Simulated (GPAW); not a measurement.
HfGe in GPAW: convergence with bands over the usual count

Input of the first run (bands over the usual count 0.72); the others differ in this setting and in those tied to it:

The input run.py:

```python
from ase.dft.bandgap import bandgap
from ase.io import read, write
from ase.units import GPa
from gpaw import GPAW, PW, setup_paths

setup_paths.insert(0, '.')

atoms = read('HfGe.xyz')

calc = GPAW(mode=PW(600),
            xc='PBEsol',
            kpts={'size': (6, 6, 6), 'gamma': True},
            occupations={'name': 'fermi-dirac', 'width': 0.05},
            nbands=13,
            convergence={'density': 1e-05, 'energy': 1e-05},
            maxiter=100,
            txt='gpaw.txt')
atoms.calc = calc
energy = atoms.get_potential_energy()
forces = atoms.get_forces()
stress = atoms.get_stress()
calc.write('gs.gpw')
write('result.traj', atoms)
print(f'Energy: {energy:.6f} eV')
print('Forces (eV/A):')
print(forces.round(4))
print('Stress (GPa):', (stress / GPa).round(3))
print('Fermi level:', round(calc.get_fermi_level(), 4), 'eV')
print(f'Gap: {bandgap(calc)[0]:.4f} eV, direct: {bandgap(calc, direct=True)[0]:.4f} eV')
```

File HfGe.xyz:

```xyz
2
Lattice="3.9335093854 0.0000000000 0.0000000000 -1.9667546927 3.4065190538 0.0000000000 0.0000000000 0.0000000000 3.5096193900" Properties=species:S:1:pos:R:3 pbc="T T T"
Hf     0.0000000000      0.0000000000      1.7548096950
Ge    -0.0000000002      2.2710127026      1.7548096950
```

Potentials or basis: PAW data sets generated in the run's folder for this functional, pw.

Run with:

```console
$ gpaw-setup -f PBEsol Ge Hf
$ OMP_NUM_THREADS=1 python run.py
```

The cell was built by a generator and needn't be a form met in nature.

Hardware: 1 thread of Arm Neoverse V1 (shared host).

| bands over the usual count | energy less the tightest run, at zero smearing (meV/atom) | SCF cycles | CPU time (s) | peak memory (GiB) |
| --- | --- | --- | --- | --- |
| 0.72 | 0.00 | 10 | 16 | 0.15 |
| 0.8 | 0.00 | 10 | 17 | 0.15 |
| 0.9 | 0.00 | 10 | 18 | 0.15 |
| 1 | 0.00 | 10 | 20 | 0.15 |
| 1.3 | 0.00 | 10 | 23 | 0.16 |
| 1.7 | 0.00 | 10 | 28 | 0.16 |
| 2.5 | 0.00 | 10 | 39 | 0.17 |

Against the tightest run, the energy stays within 1 meV/atom from 0.72 on. The tightest run that finished is the yardstick and may itself not be fully converged.

Caveat, for the tightest run too: the pressure on the cell as given is tens of GPa. The run has no spin-orbit coupling, so splittings on Hf are missing.
